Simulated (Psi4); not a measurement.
# A workflow on BBr2Cl (SMILES ClB(Br)Br)

Aim: a geometry optimisation (singlet BBr2Cl, B97-3c/def2-mTZVP), then a single-point energy (doublet BBr2Cl+, UB97-3c/def2-mTZVP), then a geometry optimisation (doublet BBr2Cl+, UB97-3c/def2-mTZVP), then the energy (singlet BBr2Cl, B97-3c/def2-mTZVP) of BBr2Cl. 

Program for the calculation: Psi4 1.11.

### 1 The system as given

BBr2Cl: 4 atoms, total charge 0, spin state singlet. As SMILES, `ClB(Br)Br`. Geometry: relaxed at PBE0-D4/def2-TZVP. The run starts from this shape.

Bond lengths: Cl1–B2 1.732 Å, B2–Br3 1.899 Å, B2–Br4 1.899 Å. Angles: Cl1–B2–Br3 120.0°, Cl1–B2–Br4 120.0°, Br3–B2–Br4 119.9°.

### 2 A structure relaxation at B97-3c/def2-mTZVP (density fitting) (run 1)

The input, input.in:

```
memory 1.6 GB

molecule {
  Cl    -0.203300    -1.644940     0.633550
  B     -0.004820    -0.039040     0.015030
  Br     1.283490     1.123730     0.785650
  Br    -1.075360     0.560270    -1.434250
  units angstrom
  symmetry c1
}


optimize('b97-3c')
```

Command:

```
psi4 -n 1 input.in input.out
```

input.out:

```text
[...]
  Running in c1 symmetry.
[...]
  Nuclear repulsion =  520.816737110010990
[...]
  Multiplicity = 1
[...]
  Nalpha       = 46
  Nbeta        = 46
[...]
    Number of basis functions: 113
[...]
   @DF-RKS iter   1: -5634.44509031336747   -2.02364e+00   2.02217e-02 DIIS/ADIIS
[...]
   @DF-RKS iter   6: -5635.25989140030833   -3.36513e-11   9.90149e-09 DIIS
[...]
    Orbital Energies [Eh]
    ---------------------
    Doubly Occupied:
       1A   -480.880770     2A   -480.880768     3A   -100.663738
       4A    -61.947361     5A    -61.947356     6A    -55.900721
       7A    -55.900721     8A    -55.898443     9A    -55.898440
      10A    -55.897474    11A    -55.897472    12A     -9.250891
      13A     -8.470968    14A     -8.470959    15A     -7.083641
      16A     -7.077278    17A     -7.074685    18A     -6.665112
      19A     -6.353323    20A     -6.353322    21A     -6.345259
      22A     -6.345259    23A     -6.342373    24A     -6.342373
      25A     -2.559661    26A     -2.559651    27A     -2.557878
      28A     -2.557874    29A     -2.555846    30A     -2.555832
      31A     -2.549816    32A     -2.549815    33A     -2.549662
      34A     -2.549661    35A     -0.804883    36A     -0.749653
[...]
  @DF-RKS Final Energy: -5635.25989140030833
   => Energetics <=
    Nuclear Repulsion Energy =            518.7946256287710867
    One-Electron Energy =               -8870.9492627136442024
    Two-Electron Energy =                2933.8474061679298757
    DFT Exchange-Correlation Energy =    -216.9318106861592526
    Empirical Dispersion Energy =          -0.0208497972051099
    VV10 Nonlocal Energy =                  0.0000000000000000
    Total Energy =                      -5635.2598914003083337
[...]
 Multipole Moments:
 ------------------------------------------------------------------------------------
     Multipole            Electronic (a.u.)      Nuclear  (a.u.)        Total (a.u.)
 ------------------------------------------------------------------------------------
 L = 1.  Multiply by 2.5417464519 to convert [e a0] to [Debye]
 Dipole X            :          0.7201451           -0.7161699            0.0039752
 Dipole Y            :          5.8268005           -5.7945946            0.0322060
 Dipole Z            :         -2.2441987            2.2318001           -0.0123986
 Magnitude           :                                                    0.0347383
[...]
  -Total Gradient:
     Atom            X                  Y                   Z
    ------   -----------------  -----------------  -----------------
       1        0.000005863184     0.000033470050    -0.000014723760
       2       -0.000001213398     0.000029454847    -0.000006134399
       3       -0.000002416251     0.000052964597    -0.000033296393
       4        0.000019281463     0.000058165419    -0.000012886293
[...]
    Final optimized geometry and variables:
    Molecular point group: c1
    Full point group: C1
    Geometry (in Angstrom), charge = 0, multiplicity = 1:
    CL          -0.250147779919    -2.023993013611     0.779541809313
    B           -0.050255475228    -0.406302890707     0.156530243876
    BR           1.241892687054     0.759334539138     0.929656375892
    BR          -1.124041006185     0.194180555113    -1.296909068024
    Psi4 run time: 0:00:49.70
[...]
```

On the terminal:

```text
Optimizer: Optimization complete!
```

It took 52 s on 1 thread of Intel Xeon Platinum 8259CL at 2.50GHz (Skylake/Cascade Lake), shared host; peak memory 0.56 GiB.

Steps, from the record of the run:

```csv
step,energy from the first frame kept (eV),largest force (eV/Å)
0,0.0000,0.3160
1,-0.0026,0.0768
2,-0.0026,0.0333
3,0.0076,0.4981
4,-0.0027,0.0150
5,-0.0027,0.0032
```

After the run. Bond lengths: Cl1–B2 1.745 Å, B2–Br3 1.904 Å, B2–Br4 1.904 Å. Angles: Cl1–B2–Br3 120.0°, Cl1–B2–Br4 120.0°, Br3–B2–Br4 120.0°.

### 3 The doublet cation: the energy at UB97-3c/def2-mTZVP (density fitting) (run 2)

The input, bbr2cl.xyz:

```xyz
4
BBr2Cl
Cl    -0.204699    -1.656272     0.637911
B     -0.004807    -0.038582     0.014899
Br     1.287341     1.127056     0.788026
Br    -1.078593     0.561902    -1.438540
```

The input, job.py:

```python
import psi4

psi4.set_memory(1600000000)
psi4.set_num_threads(1)
psi4.core.set_output_file('output.dat', False)

with open('bbr2cl.xyz') as f:
    atoms = ''.join(f.readlines()[2:])
geom = psi4.geometry('1 2\n' + atoms + '')

psi4.set_options({
    'reference': 'uks',
})

e_tot, wfn = psi4.energy('b97-3c', return_wfn=True)
print(f'b97-3c energy: {e_tot:.10f} Eh')
```

Command:

```
python job.py
```

output.dat:

```text
[...]
  Running in c1 symmetry.
[...]
  Nuclear repulsion =  518.794544717232384
[...]
  Multiplicity = 2
[...]
  Nalpha       = 46
  Nbeta        = 45
[...]
    Number of basis functions: 113
[...]
   @DF-UKS iter   1: -5634.18549576455098   -1.78248e+00   1.95542e-02 ADIIS/DIIS
[...]
   @DF-UKS iter  12: -5634.88865981309391   -1.23464e-08   1.56736e-07 DIIS
[...]
   @S^2 Observed:                7.522692697E-01
[...]
    Orbital Energies [Eh]
    ---------------------
    Alpha Occupied:
       1A   -481.130241     2A   -481.130240     3A   -100.891267
       4A    -62.195196     5A    -62.195190     6A    -56.148204
       7A    -56.148198     8A    -56.147872     9A    -56.147867
      10A    -56.145389    11A    -56.145386    12A     -9.475297
      13A     -8.718139    14A     -8.718130    15A     -7.307482
      16A     -7.302954    17A     -7.300497    18A     -6.882195
      19A     -6.598163    20A     -6.598162    21A     -6.595807
      22A     -6.595807    23A     -6.588795    24A     -6.588795
      25A     -2.806347    26A     -2.806337    27A     -2.806044
      28A     -2.806033    29A     -2.800655    30A     -2.800651
      31A     -2.799069    32A     -2.799068    33A     -2.797762
      34A     -2.797758    35A     -1.026894    36A     -0.984860
[...]
  @DF-UKS Final Energy: -5634.88865981309391
   => Energetics <=
    Nuclear Repulsion Energy =            518.7945447172323838
    One-Electron Energy =               -8849.0901022568505141
    Two-Electron Energy =                2912.0284730477342237
    DFT Exchange-Correlation Energy =    -216.6007255329722341
    Empirical Dispersion Energy =          -0.0208497882363616
    VV10 Nonlocal Energy =                  0.0000000000000000
    Total Energy =                      -5634.8886598130939092
  UHF NO Occupations:
  HONO-2 :   44  A 1.9997916
  HONO-1 :   45  A 1.9996276
[...]
 Multipole Moments:
 ------------------------------------------------------------------------------------
     Multipole            Electronic (a.u.)      Nuclear  (a.u.)        Total (a.u.)
 ------------------------------------------------------------------------------------
 L = 1.  Multiply by 2.5417464519 to convert [e a0] to [Debye]
 Dipole X            :          0.6936159           -0.7161685           -0.0225526
 Dipole Y            :          5.6121938           -5.7945956           -0.1824018
 Dipole Z            :         -2.1615382            2.2317997            0.0702615
 Magnitude           :                                                    0.1967631
[...]
```

The script printed:

```text
b97-3c energy: -5634.8886598131 Eh
```

Wall time 12 s (1 thread of Intel Xeon Platinum 8259CL at 2.50GHz (Skylake/Cascade Lake), shared host); peak memory 0.49 GiB.

### 4 The doublet cation: a geometry optimisation at UB97-3c/def2-mTZVP (density fitting) (run 3)

The input, input.in:

```
memory 1.6 GB

molecule {
  1 2
  Cl    -0.204699    -1.656272     0.637911
  B     -0.004807    -0.038582     0.014899
  Br     1.287341     1.127056     0.788026
  Br    -1.078593     0.561902    -1.438540
  symmetry c1
}

set reference uks

e_tot, wfn = opt("b97-3c", return_wfn=True)
```

Command:

```
psi4 -n 1 input.in input.out
```

input.out (excerpt; [...] marks lines left out):

```text
[...]
  Running in c1 symmetry.
[...]
  Nuclear repulsion =  518.794544717232384
[...]
  Multiplicity = 2
[...]
  Nalpha       = 46
  Nbeta        = 45
[...]
    Number of basis functions: 113
[...]
   @DF-UKS iter   1: -5634.18549576455098   -1.78248e+00   1.95542e-02 ADIIS/DIIS
[...]
   @DF-UKS iter   9: -5634.89030626505246   -1.61890e-10   8.52446e-09 DIIS
[...]
   @S^2 Observed:                7.524646858E-01
[...]
  @DF-UKS Final Energy: -5634.89030626505246
   => Energetics <=
    Nuclear Repulsion Energy =            528.8979446017689270
    One-Electron Energy =               -8869.0989566987209400
    Two-Electron Energy =                2921.9543561576219872
    DFT Exchange-Correlation Energy =    -216.6222492046148034
    Empirical Dispersion Energy =          -0.0214011211086451
    VV10 Nonlocal Energy =                  0.0000000000000000
    Total Energy =                      -5634.8903062650524589
  UHF NO Occupations:
  HONO-2 :   44  A 1.9997849
  HONO-1 :   45  A 1.9995195
[...]
 Multipole Moments:
[...]
  -Total Gradient:
     Atom            X                  Y                   Z
    ------   -----------------  -----------------  -----------------
       1       -0.000031869624    -0.000178310927     0.000079118825
       2        0.000017761043    -0.000062914882    -0.000002793180
       3        0.000058578712     0.000004934114     0.000075473305
       4       -0.000076108824    -0.000027201753    -0.000051299053
[...]
    Final optimized geometry and variables:
    Molecular point group: c1
    Full point group: C1
    Geometry (in Angstrom), charge = 1, multiplicity = 2:
    CL          -0.257120331485    -2.109075750269     0.808546790075
    B           -0.065521946037    -0.539558976659     0.206575961681
    BR           1.171169257996     0.769962371482     0.850726322462
    BR          -1.048098316560     0.239842588476    -1.237812674758
    Psi4 run time: 0:01:16.86
[...]
```

The script printed:

```text
Optimizer: Optimization complete!
```

It took 79 s on 1 thread of Intel Xeon Platinum 8259CL at 2.50GHz (Skylake/Cascade Lake), shared host; peak memory 0.56 GiB.

The path in brief:

```csv
step,energy from the first frame kept (eV),largest force (eV/Å)
0,0.0000,0.6578
1,-0.0190,0.4947
2,-0.0294,0.2489
3,0.0369,0.8614
4,-0.0245,0.4571
5,-0.0447,0.0919
6,-0.0448,0.0102
```

After the run. Bond lengths: Cl1–B2 1.692 Å, B2–Br3 1.913 Å, B2–Br4 1.913 Å. Angles: Cl1–B2–Br3 126.0°, Cl1–B2–Br4 126.0°, Br3–B2–Br4 107.9°.

### 5 The energy at B97-3c/def2-mTZVP (density fitting) (run 4)

The input, bbr2cl.inp:

```
memory 1.6 GB

molecule system {
  Cl
  B 1 1.69188
  Br 2 1.9129 1 126.04808
  Br 2 1.912898 1 126.04813 3 -179.9547
  units angstrom
}


energy('b97-3c')
```

Command:

```
psi4 -n 1 bbr2cl.inp bbr2cl.out
```

bbr2cl.out:

```text
[...]
  Running in c1 symmetry.
[...]
  Nuclear repulsion =  528.897963435902057
[...]
  Multiplicity = 1
[...]
  Nalpha       = 46
  Nbeta        = 46
[...]
    Number of basis functions: 113
[...]
   @DF-RKS iter   1: -5634.42699329863262   -1.99192e+00   2.02824e-02 ADIIS/DIIS
[...]
   @DF-RKS iter   9: -5635.25366444411520   -9.19254e-08   4.35379e-07 DIIS
[...]
    Orbital Energies [Eh]
    ---------------------
    Doubly Occupied:
       1A   -480.874165     2A   -480.874163     3A   -100.676066
       4A    -61.940882     5A    -61.940875     6A    -55.894234
       7A    -55.894230     8A    -55.891972     9A    -55.891970
      10A    -55.890947    11A    -55.890945    12A     -9.263952
      13A     -8.464577    14A     -8.464567    15A     -7.096458
      16A     -7.090288    17A     -7.087802    18A     -6.662019
      19A     -6.346943    20A     -6.346942    21A     -6.338929
      22A     -6.338929    23A     -6.335925    24A     -6.335924
      25A     -2.553334    26A     -2.553313    27A     -2.551536
      28A     -2.551528    29A     -2.549432    30A     -2.549393
      31A     -2.543463    32A     -2.543459    33A     -2.543290
      34A     -2.543283    35A     -0.819598    36A     -0.753260
[...]
  @DF-RKS Final Energy: -5635.25366444411520
   => Energetics <=
    Nuclear Repulsion Energy =            528.8979634359020565
    One-Electron Energy =               -8891.3362181291558954
    Two-Electron Energy =                2944.1553477195916457
    DFT Exchange-Correlation Energy =    -216.9493563429570884
    Empirical Dispersion Energy =          -0.0214011274963277
    VV10 Nonlocal Energy =                  0.0000000000000000
    Total Energy =                      -5635.2536644441152021
[...]
 Multipole Moments:
 ------------------------------------------------------------------------------------
     Multipole            Electronic (a.u.)      Nuclear  (a.u.)        Total (a.u.)
 ------------------------------------------------------------------------------------
 L = 1.  Multiply by 2.5417464519 to convert [e a0] to [Debye]
 Dipole X            :         -0.0013479            0.0014395            0.0000917
 Dipole Y            :          0.0000001            0.0000036            0.0000037
 Dipole Z            :          6.3598795           -6.5362080           -0.1763284
 Magnitude           :                                                    0.1763285
[...]
```

It took 8.1 s on 1 thread of Intel Xeon Platinum 8259CL at 2.50GHz (Skylake/Cascade Lake), shared host; peak memory 0.49 GiB.

### 6 Summary of results

```
                                                               quantity           value
                      run 1, B97-3c/def2-mTZVP: total energy at the end  -5635.25989 Eh
                                run 1, B97-3c/def2-mTZVP: dipole moment          0.09 D
                                  run 1, B97-3c/def2-mTZVP: HOMO energy        -7.17 eV
                                  run 1, B97-3c/def2-mTZVP: LUMO energy        -2.74 eV
                                run 1, B97-3c/def2-mTZVP: HOMO–LUMO gap         4.43 eV
                                    doublet cation, run 2: total energy  -5634.88866 Eh
              doublet cation, run 2: HOMO energy (highest over α and β)       -13.60 eV
               doublet cation, run 2: LUMO energy (lowest over α and β)       -13.04 eV
                                            doublet cation, run 2: ⟨S²⟩           0.752
                         doublet cation, run 3: total energy at the end  -5634.89031 Eh
              doublet cation, run 3: HOMO energy (highest over α and β)       -13.58 eV
               doublet cation, run 3: LUMO energy (lowest over α and β)       -12.92 eV
                                            doublet cation, run 3: ⟨S²⟩           0.752
                                 run 4, B97-3c/def2-mTZVP: total energy  -5635.25366 Eh
                                run 4, B97-3c/def2-mTZVP: dipole moment          0.45 D
                                  run 4, B97-3c/def2-mTZVP: HOMO energy        -6.83 eV
                                  run 4, B97-3c/def2-mTZVP: LUMO energy        -2.69 eV
                                run 4, B97-3c/def2-mTZVP: HOMO–LUMO gap         4.14 eV
adiabatic ionisation energy (to the doublet cation, no zero-point term)       10.057 eV
```

**Reading.** The adiabatic ionisation energy (to the doublet cation, no zero-point term) is 10.06 eV (232 kcal/mol). The optimisation (run 1, B97-3c/def2-mTZVP) took 6 steps and changed the energy by -0.003 eV. The optimisation (doublet cation, run 3) took 7 steps and changed the energy by -0.045 eV.
